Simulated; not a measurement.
# LiPb: the cost of one run

Method: DFT PBEsol, scalar-relativistic, plane waves, PAW.

1 further run of the same task is left out (set aside as unsound or not needed).

## (1) The structure to begin with

Symmetry: R-3m, No. 166, trigonal system. The conventional cell has a = 4.987 Å, b = 4.987 Å, c = 6.188 Å, α = 90.00°, β = 90.00°, γ = 120.00°. Li (site symmetry -3m) has 8 Pb at 3.06 to 3.09 Å as nearest neighbours. Pb (site symmetry -3m) has 8 Li at 3.06 to 3.09 Å as nearest neighbours.

Coordinates:

```
CELL_PARAMETERS angstrom
2.49350 1.43962 2.06267
-2.49350 1.43962 2.06267
0.00000 -2.87925 2.06267
ATOMIC_POSITIONS crystal
Li 0.50000 0.50000 0.50000
Pb 0.00000 0.00000 0.00000
```

The structure comes from the Crystallography Open Database.

## (2) A distortion that keeps the symmetry

What differs from the listed cell: strain xx, yy, zz, yz, xz, xy = +4.6, +4.6, +1.6, +0.0, +0.0, +0.0 %.

Input file input.yaml:

```yaml
crystal:
  lattice:
    - [2.6092485671, 1.5064503625, 2.0965390414]
    - [-2.6092485671, 1.5064503625, 2.0965390414]
    - [0.0, -3.0129007252, 2.0965390414]
  atoms:
    - { symbol: Li, position: [0.5, 0.5, 0.5] }
    - { symbol: Pb, position: [0.0, 0.0, 0.0] }
basis:
  ecutwfc: 420
kpoints:
  mp_grid: { grid: [12, 12, 12] }
hamiltonian:
  xc: pbesol
scf:
  occupations: { method: gaussian, width: 0.1 }
output:
  forces: true
  stress: true
  eigenvalues: true
```

Launch:

```
dft run input.yaml --threads 1 --pin off --max-ram 1331MiB --backend cpu --events-out ev --progress --plain --runs-dir out
```

What time and memory should one allow on 1 thread of an Arm CPU, shared host?

About 13 s, with a peak of 0.41 GiB.
